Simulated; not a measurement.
# MgBe3S: the cost of one run

Method: DFT PBE, scalar-relativistic, plane waves, PAW.

## Step 1: Starting point

It takes space group Cmmm (No. 65, orthorhombic). The conventional cell has a = 5.214 Å, b = 5.277 Å, c = 3.715 Å, α = 90.00°, β = 90.00°, γ = 90.00°. Around Mg (site symmetry mmm) lie 12 Be at 2.61 to 2.64 Å. Be (site symmetry mmm) is surrounded by 2 S at 1.86 Å. Be (site symmetry 2/m) is surrounded by 2 S at 1.85 Å. S (site symmetry mmm) has 6 Be at 1.85 to 1.86 Å as nearest neighbours.

Structure file:

```cif
data_structure
_symmetry_space_group_name_H-M 'P 1'
_symmetry_Int_Tables_number 1
_cell_length_a 3.7094
_cell_length_b 3.7094
_cell_length_c 3.7145
_cell_angle_alpha 90.000
_cell_angle_beta 90.000
_cell_angle_gamma 90.687
_cell_volume 51.11
loop_
_atom_site_label
_atom_site_type_symbol
_atom_site_fract_x
_atom_site_fract_y
_atom_site_fract_z
_atom_site_occupancy
Mg1 Mg 0.50000 0.50000 0.00000 1
Be1 Be 0.00000 0.00000 0.00000 1
Be2 Be 0.00000 0.50000 0.50000 1
Be3 Be 0.50000 0.00000 0.50000 1
S1 S 0.00000 0.00000 0.50000 1
```

Recipe of the guess: species swapped into a database cell of CaTiO3 (Cmmm, No. 65), with Mg on the Ca sites, S on the Ti sites and Be on the O sites. The dimensions are guesses.

## Step 2: The guess as it stands, on a coarse mesh

Input file input.yaml:

```yaml
crystal:
  lattice:
    - [2.60715754, -2.63862838, 0.0]
    - [2.60715754, 2.63862838, 0.0]
    - [0.0, 0.0, 3.71453557]
  atoms:
    - { symbol: Mg, position: [0.5, 0.5, 0.0] }
    - { symbol: Be, position: [0.0, 0.0, 0.0] }
    - { symbol: Be, position: [0.0, 0.5, 0.5] }
    - { symbol: Be, position: [0.5, 0.0, 0.5] }
    - { symbol: S, position: [0.0, 0.0, 0.5] }
basis:
  ecutwfc: 420
kpoints:
  mp_grid: { grid: [6, 6, 6] }
hamiltonian:
  xc: pbe
scf:
  occupations: { method: gaussian, width: 0.1 }
  lower_state_search: "off"
output:
  forces: true
  stress: true
  eigenvalues: true
```

On the command line:

```sh
dft run input.yaml --threads 1 --pin off --max-ram 2560MiB --backend cpu --events-out ev --progress --plain --runs-dir out
```

What time and memory should one allow on 1 thread of Arm Neoverse V2, shared host?

About 3.1 s, with a peak of 0.31 GiB.
